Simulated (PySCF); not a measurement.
# NiH₆O₆ (-2): ligand-field states

Aim: compute the ligand-field states of NiH₆O₆ (-2).

Programs: PySCF 2.14.0, with routines of our own; each step states its level. All values are computed. Atoms count from 0.

## Step 1: The starting structure

13 atoms, charge -2, states of the metal's open shell are computed; geometry from: model geometry, bond lengths from ionic radii.

## Step 2: Ligand-field states: state-averaged CASSCF in water

What the job is given:

```
{"job": {"kind": "lf", "basis": {"metal": "x2c-TZVPall", "ligand": "x2c-SVPall"}, "nevpt": true, "solvent": "water"}, "charge": -2, "metal": "Ni", "open_shell": "d6"}
Ni     0.000000     0.000000     0.000000
O      0.000000     0.000000     1.810000
H      0.800000     0.000000     2.350000
O      0.000000     0.000000    -1.810000
H     -0.800000     0.000000    -2.350000
O      1.810000     0.000000     0.000000
H      2.350000     0.800000     0.000000
O     -1.810000     0.000000     0.000000
H     -2.350000    -0.800000     0.000000
O      0.000000     1.810000     0.000000
H      0.000000     2.350000     0.800000
O     -0.000000    -1.810000     0.000000
H     -0.000000    -2.350000    -0.800000
```

Level: state-averaged CASSCF of the metal d shell, SC-NEVPT2 on the averaged canonical orbitals, state-interaction spin-orbit coupling.

Run with:

```sh
OMP_NUM_THREADS=1 python lf_run.py task.json out
```

One launch serves the whole session: the jobs run in the order shown.

What it wrote:

```text
basis functions 162, electrons 84, active (6e, 5o)
stage 1: DIIS on the effective Fock matrix, level shift 0.30
cycle   1  E = -1960.6739667697  dE = -1.961e+03  max|g| = 4.484e+00
cycle   2  E = -1968.6049544048  dE = -7.931e+00  max|g| = 2.109e+00
cycle   3  E = -1970.9975072378  dE = -2.393e+00  max|g| = 1.048e+00
cycle   4  E = -1970.3842856374  dE =  6.132e-01  max|g| = 5.295e-01
cycle   5  E = -1971.1558083297  dE = -7.715e-01  max|g| = 1.823e-01
cycle   6  E = -1970.6865379539  dE =  4.693e-01  max|g| = 4.729e-01
cycle   7  E = -1970.6283319382  dE =  5.821e-02  max|g| = 6.023e-01
cycle   8  E = -1970.4455213257  dE =  1.828e-01  max|g| = 8.068e-01
cycle   9  E = -1970.3942530611  dE =  5.127e-02  max|g| = 8.439e-01
cycle  10  E = -1970.4065064562  dE = -1.225e-02  max|g| = 8.363e-01
cycle  11  E = -1970.3968868195  dE =  9.620e-03  max|g| = 8.408e-01
cycle  12  E = -1970.5341633097  dE = -1.373e-01  max|g| = 7.870e-01
cycle  13  E = -1970.8943441697  dE = -3.602e-01  max|g| = 5.916e-01
cycle  14  E = -1971.1918236079  dE = -2.975e-01  max|g| = 3.558e-01
cycle  15  E = -1971.3610605182  dE = -1.692e-01  max|g| = 1.859e-01
stage 2: quasi-Newton rotations from the point of smallest gradient
cycle  17  E = -1971.3868489259  dE = -2.310e-01  max|g| = 8.733e-02
cycle  19  E = -1971.4158978380  dE = -2.905e-02  max|g| = 7.269e-02
cycle  21  E = -1971.4378855058  dE = -2.199e-02  max|g| = 7.765e-02
cycle  22  E = -1971.4551407476  dE = -1.726e-02  max|g| = 4.776e-02
cycle  25  E = -1971.4573575653  dE = -2.217e-03  max|g| = 2.109e-02
cycle  26  E = -1971.4583751471  dE = -1.018e-03  max|g| = 4.099e-03
cycle  27  E = -1971.4584878878  dE = -1.127e-04  max|g| = 1.534e-03
cycle  28  E = -1971.4585067562  dE = -1.887e-05  max|g| = 9.429e-04
cycle  29  E = -1971.4585094005  dE = -2.644e-06  max|g| = 2.742e-04
cycle  30  E = -1971.4585097287  dE = -3.281e-07  max|g| = 9.498e-05
cycle  31  E = -1971.4585097854  dE = -5.672e-08  max|g| = 4.193e-05
cycle  32  E = -1971.4585097957  dE = -1.030e-08  max|g| = 1.911e-05
cycle  33  E = -1971.4585097974  dE = -1.706e-09  max|g| = 8.281e-06
converged average energy = -1971.4585097974

 mult deg   label        CASSCF/cm-1   NEVPT2/cm-1
   1   1   1Ag                 0.0           0.0
   3   1   3Ag              5097.7       30450.1
   3   2   3Eg              4884.3       30493.1
   3   1   3Ag             10417.4       36578.1
   1   1   1Ag             12806.9       37953.9
   3   2   3Eg             11183.4       37992.1
   1   2   1Eg             12692.9       38303.2
   5   2   5Eg              3641.6       49129.9
   1   1   1Ag             22564.5       49569.8
   5   1   5Ag              4409.9       49634.5
   1   2   1Eg             23505.5       52453.2
   3   1   3Ag             21841.4       63646.5
   3   2   3Eg             22160.0       63849.8
   3   2   3Eg             23467.1       65366.3
   3   1   3Ag             23943.4       66155.9
   3   2   3Eg             30395.1       69989.2
   3   1   3Ag             30965.5       70321.0
   3   1   3Ag             28043.7       71670.5
   3   2   3Eg             28209.2       71740.2
   1   2   1Eg             32846.7       72311.8
   3   2   3Eg             29401.0       72861.0
   1   1   1Ag             33400.2       73484.7
   1   2   1Eg             33440.1       74675.7
   1   1   1Ag             35238.8       76790.5
   1   2   1Eg             41568.0       80461.5
   5   2   5Eg             25356.2       81160.5
   1   1   1Ag             42196.6       81320.7
   1   1   1Ag             39952.4       81783.3
   1   2   1Eg             40558.4       81896.0
   1   1   1Ag             42054.7       82652.3
   3   1   3Ag             45450.2       86759.3
   3   1   3Ag             42025.7       88272.3
   3   2   3Eg             44384.2       90764.2
   3   2   3Eg             45323.4       91002.1
   1   2   1Eg             51606.2       93112.3
   1   2   1Eg             54281.1       98106.7
   1   1   1Ag             53726.7       98298.6
   3   2   3Eg             50714.1       98923.6
   3   1   3Ag             51673.5       99204.2
   1   2   1Eg             59302.2      101972.9
   3   1   3Ag             50662.1      102548.2
   3   2   3Eg             51455.1      102900.1
   3   1   3Ag             51602.5      103292.0
   1   1   1Ag             63537.9      104482.4
   3   2   3Eg             55326.5      105280.9
   1   2   1Eg             64534.4      107875.5
   3   1   3Ag             65962.1      108511.3
   1   1   1Ag             60324.3      108932.7
   1   1   1Ag             61204.0      109011.6
   1   2   1Eg             63528.5      109163.8
   1   1   1Ag             64945.8      112279.3
   3   2   3Eg             73091.0      118246.8
   1   2   1Eg             86120.6      118726.6
   3   1   3Ag             75545.4      119014.6
   3   2   3Eg             75198.5      119511.3
   3   1   3Ag             74719.3      120387.7
   1   1   1Ag             86946.9      120614.2
   1   2   1Eg             83525.6      123364.0
   1   1   1Ag             83710.9      125007.7
   1   2   1Eg             79566.8      127222.6

spin-orbit levels / cm-1
      0.00  x1  1Ag 1.00
  30195.38  x2  3Eg 0.95 3Ag 0.05
  30225.58  x2  3Ag 0.50 3Eg 0.50
  30241.72  x1  3Ag 0.72 3Eg 0.28
  30701.75  x2  3Eg 0.55 3Ag 0.45
  30774.91  x1  3Eg 0.99
  31011.39  x1  3Eg 0.71 3Ag 0.28
  36301.25  x1  3Ag 0.82 1Ag 0.12 3Eg 0.05
  36529.46  x2  3Ag 0.92 3Eg 0.04 1Eg 0.03
  37497.69  x2  3Eg 0.72 1Eg 0.24 3Ag 0.04
  38040.14  x1  1Ag 0.53 3Eg 0.30 3Ag 0.17
  38045.93  x2  3Eg 0.95 3Ag 0.03
  38259.45  x1  3Eg 1.00
  38507.89  x1  3Eg 0.65 1Ag 0.35
  38707.48  x2  1Eg 0.71 3Eg 0.28
  48739.65  x2  5Eg 0.92 5Ag 0.08
  48822.42  x1  5Eg 0.83 5Ag 0.17
  49009.77  x1  5Eg 1.00
  49105.19  x2  5Eg 0.90 5Ag 0.10
  49279.69  x2  5Eg 0.80 5Ag 0.20
  49575.27  x1  5Eg 0.97
  49575.84  x1  5Eg 1.00
  49596.89  x1  1Ag 0.97
  49807.22  x2  5Ag 0.80 5Eg 0.20
  49847.69  x2  5Ag 0.82 5Eg 0.17
  49859.04  x1  5Ag 0.83 5Eg 0.17
  52469.58  x2  1Eg 1.00
  63616.08  x2  3Ag 0.88 3Eg 0.08
  63658.31  x1  3Ag 0.97
  63776.92  x2  3Eg 0.88 3Ag 0.08 3Eg 0.03
```

Wall time 19 s (1 thread of Intel Xeon Platinum 8559C, shared host); peak memory 0.41 GiB.

Warnings kept with the result: strongly covalent, metal-shell active space is small for this complex.

Key values:

| quantity | value |
| --- | --- |
| spin-orbit constant ζ | 614 cm⁻¹ |

Powder susceptibility:

| T (K) | χT (cm³ K/mol) | μ(eff) |
| --- | --- | --- |
| 2 | 0.000 | 0.03 |
| 5 | 0.000 | 0.04 |
| 10 | 0.001 | 0.06 |
| 20 | 0.001 | 0.09 |
| 30 | 0.001 | 0.11 |
| 50 | 0.002 | 0.14 |
| 75 | 0.004 | 0.17 |
| 100 | 0.005 | 0.20 |
| 150 | 0.007 | 0.24 |
| 200 | 0.009 | 0.28 |
| 250 | 0.012 | 0.31 |
| 300 | 0.014 | 0.34 |

## Step 3: Ligand-field states: state-averaged CASSCF (bond length × 0.92) in water

What the job is given:

```
{"job": {"kind": "lf", "basis": {"metal": "x2c-TZVPall", "ligand": "x2c-SVPall"}, "nevpt": true, "solvent": "water", "reuse": true}, "charge": -2, "metal": "Ni", "open_shell": "d6"}
Ni     0.000000     0.000000     0.000000
O      0.000000     0.000000     1.665200
H      0.800000     0.000000     2.205200
O      0.000000     0.000000    -1.665200
H     -0.800000     0.000000    -2.205200
O      1.665200     0.000000     0.000000
H      2.205200     0.800000     0.000000
O     -1.665200     0.000000     0.000000
H     -2.205200    -0.800000     0.000000
O      0.000000     1.665200     0.000000
H      0.000000     2.205200     0.800000
O     -0.000000    -1.665200     0.000000
H     -0.000000    -2.205200    -0.800000
```

Level: state-averaged CASSCF of the metal d shell, SC-NEVPT2 on the averaged canonical orbitals, state-interaction spin-orbit coupling.

What it wrote:

```text
basis functions 162, electrons 84, active (6e, 5o)
start from the orbitals of the previous structure
stage 1: DIIS on the effective Fock matrix, level shift 0.30
cycle   1  E = -1962.6114653561  dE = -1.963e+03  max|g| = 9.073e+00
cycle   2  E = -1969.5106943503  dE = -6.899e+00  max|g| = 1.336e+00
cycle   3  E = -1970.3949424102  dE = -8.842e-01  max|g| = 1.063e+00
cycle   4  E = -1970.5635356156  dE = -1.686e-01  max|g| = 4.639e-01
cycle   5  E = -1970.7257632380  dE = -1.622e-01  max|g| = 2.915e-01
cycle   6  E = -1970.9886688193  dE = -2.629e-01  max|g| = 2.016e-01
cycle   7  E = -1971.1710728408  dE = -1.824e-01  max|g| = 1.221e-01
cycle   8  E = -1971.2060445334  dE = -3.497e-02  max|g| = 2.332e-01
cycle   9  E = -1971.2111134249  dE = -5.069e-03  max|g| = 2.163e-01
cycle  10  E = -1971.2102910886  dE =  8.223e-04  max|g| = 1.546e-01
cycle  11  E = -1970.9984970282  dE =  2.118e-01  max|g| = 3.812e-01
cycle  12  E = -1970.6257160349  dE =  3.728e-01  max|g| = 6.446e-01
cycle  13  E = -1970.2710425201  dE =  3.547e-01  max|g| = 9.098e-01
cycle  14  E = -1970.2133216095  dE =  5.772e-02  max|g| = 8.624e-01
cycle  15  E = -1970.1524358928  dE =  6.089e-02  max|g| = 9.686e-01
stage 2: quasi-Newton rotations from the point of smallest gradient
cycle  17  E = -1971.2259716634  dE = -5.490e-02  max|g| = 1.206e-01
cycle  18  E = -1971.2482186847  dE = -2.225e-02  max|g| = 8.624e-02
cycle  19  E = -1971.2715519498  dE = -2.333e-02  max|g| = 4.445e-02
cycle  20  E = -1971.2747941907  dE = -3.242e-03  max|g| = 6.674e-03
cycle  21  E = -1971.2750808368  dE = -2.866e-04  max|g| = 3.252e-03
cycle  22  E = -1971.2751123134  dE = -3.148e-05  max|g| = 8.103e-04
cycle  23  E = -1971.2751163803  dE = -4.067e-06  max|g| = 4.484e-04
cycle  24  E = -1971.2751167995  dE = -4.192e-07  max|g| = 1.625e-04
cycle  25  E = -1971.2751168609  dE = -6.142e-08  max|g| = 4.576e-05
cycle  26  E = -1971.2751168702  dE = -9.253e-09  max|g| = 2.340e-05
cycle  27  E = -1971.2751168714  dE = -1.221e-09  max|g| = 7.008e-06
converged average energy = -1971.2751168714

 mult deg   label        CASSCF/cm-1   NEVPT2/cm-1
   1   1   1Ag                 0.0           0.0
   3   1   3Ag             17219.2       32993.9
   3   2   3Eg             17041.1       33037.5
   3   1   3Ag             23616.1       38554.6
   3   2   3Eg             24341.9       39499.4
   1   1   1Ag             24860.6       40742.4
   1   2   1Eg             24772.9       40938.0
   1   1   1Ag             36632.4       50601.3
   1   2   1Eg             37721.3       52349.0
   5   2   5Eg             25477.6       56056.0
   5   1   5Ag             26168.5       56489.5
   3   1   3Ag             44251.0       71635.9
   3   2   3Eg             44495.5       71857.1
   3   2   3Eg             45567.7       73478.9
   3   1   3Ag             46097.0       74002.2
   3   2   3Eg             52550.8       78067.0
   3   1   3Ag             52951.6       78379.1
   3   1   3Ag             50103.7       78379.5
   3   2   3Eg             50260.9       78417.9
   3   2   3Eg             51282.1       79410.8
   1   2   1Eg             54307.4       81309.9
   1   1   1Ag             54954.0       81917.8
   1   2   1Eg             55457.5       82189.8
   1   1   1Ag             57154.5       84051.2
   1   2   1Eg             63072.2       88616.0
   1   1   1Ag             62779.1       88959.8
   1   1   1Ag             64277.1       88982.5
   1   2   1Eg             63833.4       89016.5
   1   1   1Ag             64995.3       89744.3
   3   2   3Eg             69225.2       90829.4
   3   1   3Ag             69937.7       91785.9
   3   1   3Ag             66435.5       94681.4
   5   2   5Eg             56078.5       94867.7
   1   2   1Eg             75442.8       98426.8
   1   2   1Eg             79763.3      103665.4
   1   1   1Ag             79422.7      103702.2
   3   2   3Eg             75706.7      111515.9
   1   2   1Eg             86547.3      114717.1
   3   2   3Eg             79998.6      114794.8
   3   1   3Ag             80748.9      115442.8
   3   1   3Ag             80563.3      115746.5
   3   2   3Eg             81276.9      116587.0
   3   1   3Ag             81687.7      117332.1
   3   2   3Eg             85465.2      119380.8
   1   1   1Ag             91376.6      121330.8
   3   1   3Ag             92676.9      121724.5
   1   1   1Ag             90688.6      121848.2
   1   2   1Eg             91913.2      122191.2
   1   1   1Ag             89877.5      123275.3
   1   2   1Eg             93655.3      126006.7
   1   1   1Ag             94534.8      126728.8
   1   2   1Eg            110021.6      128168.9
   3   2   3Eg            103291.9      132091.7
   3   1   3Ag            104838.5      133435.6
   3   1   3Ag            105165.4      133874.1
   3   2   3Eg            105115.9      134058.5
   1   1   1Ag            112238.2      134849.5
   1   1   1Ag            111041.6      139483.0
   1   1   1Ag            113646.6      139965.4
   1   2   1Eg            114238.1      141057.8

spin-orbit levels / cm-1
      0.00  x1  1Ag 1.00
  32763.54  x2  3Eg 0.88 3Ag 0.11
  32789.16  x2  3Eg 0.56 3Ag 0.43
  32800.56  x1  3Ag 0.71 3Eg 0.28
  33230.01  x2  3Eg 0.55 3Ag 0.45
  33293.12  x1  3Eg 0.99
  33522.16  x1  3Eg 0.71 3Ag 0.28
  38365.14  x1  3Ag 0.87 3Eg 0.08 1Ag 0.05
  38519.49  x2  3Ag 0.91 3Eg 0.07
  39202.23  x2  3Eg 0.92 1Eg 0.05
  39594.21  x2  3Eg 0.93 3Ag 0.06
  39782.66  x1  3Eg 1.00
  39841.19  x1  3Eg 0.88 3Ag 0.10
  40940.81  x1  1Ag 0.92 3Eg 0.04 3Ag 0.03
  41123.26  x2  1Eg 0.92 3Eg 0.07
  50633.41  x1  1Ag 1.00
  52374.73  x2  1Eg 1.00
  55666.46  x2  5Eg 0.91 5Ag 0.09
  55735.92  x1  5Eg 0.81 5Ag 0.19
  55935.26  x1  5Eg 1.00
  56017.76  x2  5Eg 0.89 5Ag 0.11
  56177.79  x2  5Eg 0.75 5Ag 0.25
  56486.52  x1  5Eg 1.00
  56486.59  x1  5Eg 1.00
  56674.29  x2  5Ag 0.75 5Eg 0.25
  56714.89  x2  5Ag 0.80 5Eg 0.20
  56726.26  x1  5Ag 0.81 5Eg 0.19
  71611.47  x2  3Ag 0.90 3Eg 0.07
  71649.85  x1  3Ag 0.97
  71790.11  x2  3Eg 0.92 3Ag 0.05
```

Wall time 14 s (1 thread of Intel Xeon Platinum 8559C, shared host); peak memory 0.41 GiB.

Warnings kept with the result: strongly covalent, metal-shell active space is small for this complex.

From this job:

| quantity | value |
| --- | --- |
| spin-orbit constant ζ | 622 cm⁻¹ |

Powder susceptibility:

| T (K) | χT (cm³ K/mol) | μ(eff) |
| --- | --- | --- |
| 2 | 0.000 | 0.03 |
| 20 | 0.001 | 0.08 |
| 100 | 0.004 | 0.18 |
| 300 | 0.012 | 0.32 |

## Step 4: Ligand-field states: state-averaged CASSCF (bond length × 0.95) in water

What the job is given:

```
{"job": {"kind": "lf", "basis": {"metal": "x2c-TZVPall", "ligand": "x2c-SVPall"}, "nevpt": true, "solvent": "water", "reuse": true}, "charge": -2, "metal": "Ni", "open_shell": "d6"}
Ni     0.000000     0.000000     0.000000
O      0.000000     0.000000     1.719500
H      0.800000     0.000000     2.259500
O      0.000000     0.000000    -1.719500
H     -0.800000     0.000000    -2.259500
O      1.719500     0.000000     0.000000
H      2.259500     0.800000     0.000000
O     -1.719500     0.000000     0.000000
H     -2.259500    -0.800000     0.000000
O      0.000000     1.719500     0.000000
H      0.000000     2.259500     0.800000
O     -0.000000    -1.719500     0.000000
H     -0.000000    -2.259500    -0.800000
```

Method: state-averaged CASSCF of the metal d shell, SC-NEVPT2 on the averaged canonical orbitals, state-interaction spin-orbit coupling.

What it wrote:

```text
basis functions 162, electrons 84, active (6e, 5o)
start from the orbitals of the previous structure
stage 1: DIIS on the effective Fock matrix, level shift 0.30
cycle   1  E = -1969.3957314319  dE = -1.969e+03  max|g| = 6.029e+00
cycle   2  E = -1971.2940836332  dE = -1.898e+00  max|g| = 3.406e-01
cycle   3  E = -1971.2852289564  dE =  8.855e-03  max|g| = 3.369e-01
cycle   4  E = -1971.3330882136  dE = -4.786e-02  max|g| = 8.617e-02
cycle   5  E = -1970.7635173393  dE =  5.696e-01  max|g| = 4.533e-01
cycle   6  E = -1969.0210048549  dE =  1.743e+00  max|g| = 1.445e+00
cycle   7  E = -1968.0742208183  dE =  9.468e-01  max|g| = 1.937e+00
cycle   8  E = -1967.6961118590  dE =  3.781e-01  max|g| = 2.075e+00
cycle   9  E = -1967.5444284839  dE =  1.517e-01  max|g| = 2.125e+00
cycle  10  E = -1967.4672191636  dE =  7.721e-02  max|g| = 2.151e+00
cycle  11  E = -1967.4230040913  dE =  4.422e-02  max|g| = 2.162e+00
cycle  12  E = -1967.4052954523  dE =  1.771e-02  max|g| = 2.166e+00
cycle  13  E = -1967.3898892697  dE =  1.541e-02  max|g| = 2.171e+00
cycle  14  E = -1967.4300036120  dE = -4.011e-02  max|g| = 2.147e+00
cycle  15  E = -1968.7418417351  dE = -1.312e+00  max|g| = 1.369e+00
stage 2: quasi-Newton rotations from the point of smallest gradient
cycle  17  E = -1971.3478716899  dE = -1.478e-02  max|g| = 1.443e-01
cycle  18  E = -1971.3684762298  dE = -2.060e-02  max|g| = 4.907e-02
cycle  19  E = -1971.3703636957  dE = -1.887e-03  max|g| = 7.230e-03
cycle  20  E = -1971.3705132926  dE = -1.496e-04  max|g| = 2.314e-03
cycle  21  E = -1971.3705282497  dE = -1.496e-05  max|g| = 7.041e-04
cycle  22  E = -1971.3705293703  dE = -1.121e-06  max|g| = 1.388e-04
cycle  23  E = -1971.3705294637  dE = -9.347e-08  max|g| = 6.673e-05
cycle  24  E = -1971.3705294745  dE = -1.075e-08  max|g| = 1.583e-05
cycle  25  E = -1971.3705294755  dE = -1.009e-09  max|g| = 4.624e-06
converged average energy = -1971.3705294755

 mult deg   label        CASSCF/cm-1   NEVPT2/cm-1
   1   1   1Ag                 0.0           0.0
   3   1   3Ag             12425.3       31033.3
   3   2   3Eg             12239.2       31075.5
   3   1   3Ag             18475.7       36715.8
   3   2   3Eg             19229.4       37778.4
   1   1   1Ag             20131.3       38785.1
   1   2   1Eg             20039.1       39011.6
   1   1   1Ag             31290.3       49028.9
   1   2   1Eg             32365.4       51055.1
   5   2   5Eg             16582.7       51619.5
   5   1   5Ag             17295.4       52082.6
   3   1   3Ag             35242.6       66942.8
   3   2   3Eg             35511.3       67165.9
   3   2   3Eg             36672.5       68814.9
   3   1   3Ag             37190.4       69399.7
   3   2   3Eg             43641.7       73458.9
   3   1   3Ag             44104.0       73786.5
   3   1   3Ag             41213.1       74107.0
   3   2   3Eg             41373.1       74162.9
   3   2   3Eg             42460.9       75210.7
   1   2   1Eg             45636.8       76488.5
   1   1   1Ag             46268.6       77243.4
   1   2   1Eg             46598.9       77724.8
   1   1   1Ag             48339.2       79656.0
   1   2   1Eg             54881.3       84272.9
   1   2   1Eg             54111.3       84484.8
   1   1   1Ag             55427.3       84513.8
   1   1   1Ag             53665.5       84614.6
   1   1   1Ag             55845.6       85486.2
   3   2   3Eg             59593.0       86986.5
   5   2   5Eg             43333.8       87329.9
   3   1   3Ag             60283.6       88025.6
   3   1   3Ag             56664.0       90570.2
   1   2   1Eg             66043.4       94653.1
   1   2   1Eg             69695.5      100041.5
   1   1   1Ag             69297.9      100209.9
   3   2   3Eg             63047.1      103555.7
   3   2   3Eg             67810.9      106816.3
   3   1   3Ag             68606.9      107050.3
   1   2   1Eg             75402.9      108527.6
   3   1   3Ag             68218.7      108656.1
   3   2   3Eg             68936.9      109229.8
   3   1   3Ag             69269.3      109971.6
   3   2   3Eg             73054.9      111874.6
   1   1   1Ag             79825.9      112968.7
   1   2   1Eg             80302.5      114101.7
   3   1   3Ag             81613.2      114554.8
   1   1   1Ag             78674.4      115002.4
   1   1   1Ag             77722.6      115842.0
   1   2   1Eg             81536.0      118044.8
   1   1   1Ag             82374.9      119174.8
   1   2   1Eg             99895.7      123215.6
   3   2   3Eg             90915.4      124842.4
   3   1   3Ag             92967.3      126092.2
   3   2   3Eg             92804.2      126581.4
   3   1   3Ag             92511.8      126648.3
   1   1   1Ag            102011.8      126717.6
   1   1   1Ag            101290.9      131422.2
   1   2   1Eg            102200.9      131714.4
   1   2   1Eg             98033.3      134673.1

spin-orbit levels / cm-1
      0.00  x1  1Ag 1.00
  30793.68  x2  3Eg 0.91 3Ag 0.08
  30821.18  x2  3Eg 0.53 3Ag 0.46
  30834.74  x1  3Ag 0.71 3Eg 0.28
  31274.79  x2  3Eg 0.55 3Ag 0.45
  31340.71  x1  3Eg 0.99
  31574.73  x1  3Eg 0.71 3Ag 0.28
  36511.53  x1  3Ag 0.86 3Eg 0.07 1Ag 0.06
  36679.26  x2  3Ag 0.92 3Eg 0.06
  37451.26  x2  3Eg 0.90 1Eg 0.07
  37865.75  x2  3Eg 0.94 3Ag 0.05
  38062.41  x1  3Eg 0.99
  38105.21  x1  3Eg 0.86 3Ag 0.10 1Ag 0.04
  39014.48  x1  1Ag 0.90 3Eg 0.07 3Ag 0.03
  39227.83  x2  1Eg 0.90 3Eg 0.09
  49060.10  x1  1Ag 1.00
  51078.82  x2  1Eg 1.00
  51231.97  x2  5Eg 0.91 5Ag 0.08
  51306.37  x1  5Eg 0.82 5Ag 0.18
  51501.64  x1  5Eg 1.00
  51589.20  x2  5Eg 0.89 5Ag 0.11
  51755.41  x2  5Eg 0.77 5Ag 0.23
  52059.48  x1  5Eg 1.00
  52059.56  x1  5Eg 1.00
  52265.28  x2  5Ag 0.77 5Eg 0.23
  52306.57  x2  5Ag 0.81 5Eg 0.19
  52318.16  x1  5Ag 0.82 5Eg 0.18
  66920.10  x2  3Ag 0.90 3Eg 0.07
  66959.12  x1  3Ag 0.97
  67100.15  x2  3Eg 0.92 3Ag 0.05
```

It took 14 s on 1 thread of Intel Xeon Platinum 8559C, shared host; peak memory 0.42 GiB.

Warnings kept with the result: strongly covalent, metal-shell active space is small for this complex.

From this job:

| quantity | value |
| --- | --- |
| spin-orbit constant ζ | 620 cm⁻¹ |

Powder susceptibility:

| T (K) | χT (cm³ K/mol) | μ(eff) |
| --- | --- | --- |
| 2 | 0.000 | 0.03 |
| 20 | 0.001 | 0.09 |
| 100 | 0.004 | 0.19 |
| 300 | 0.014 | 0.33 |

(Part 1 of 3 ends here.)
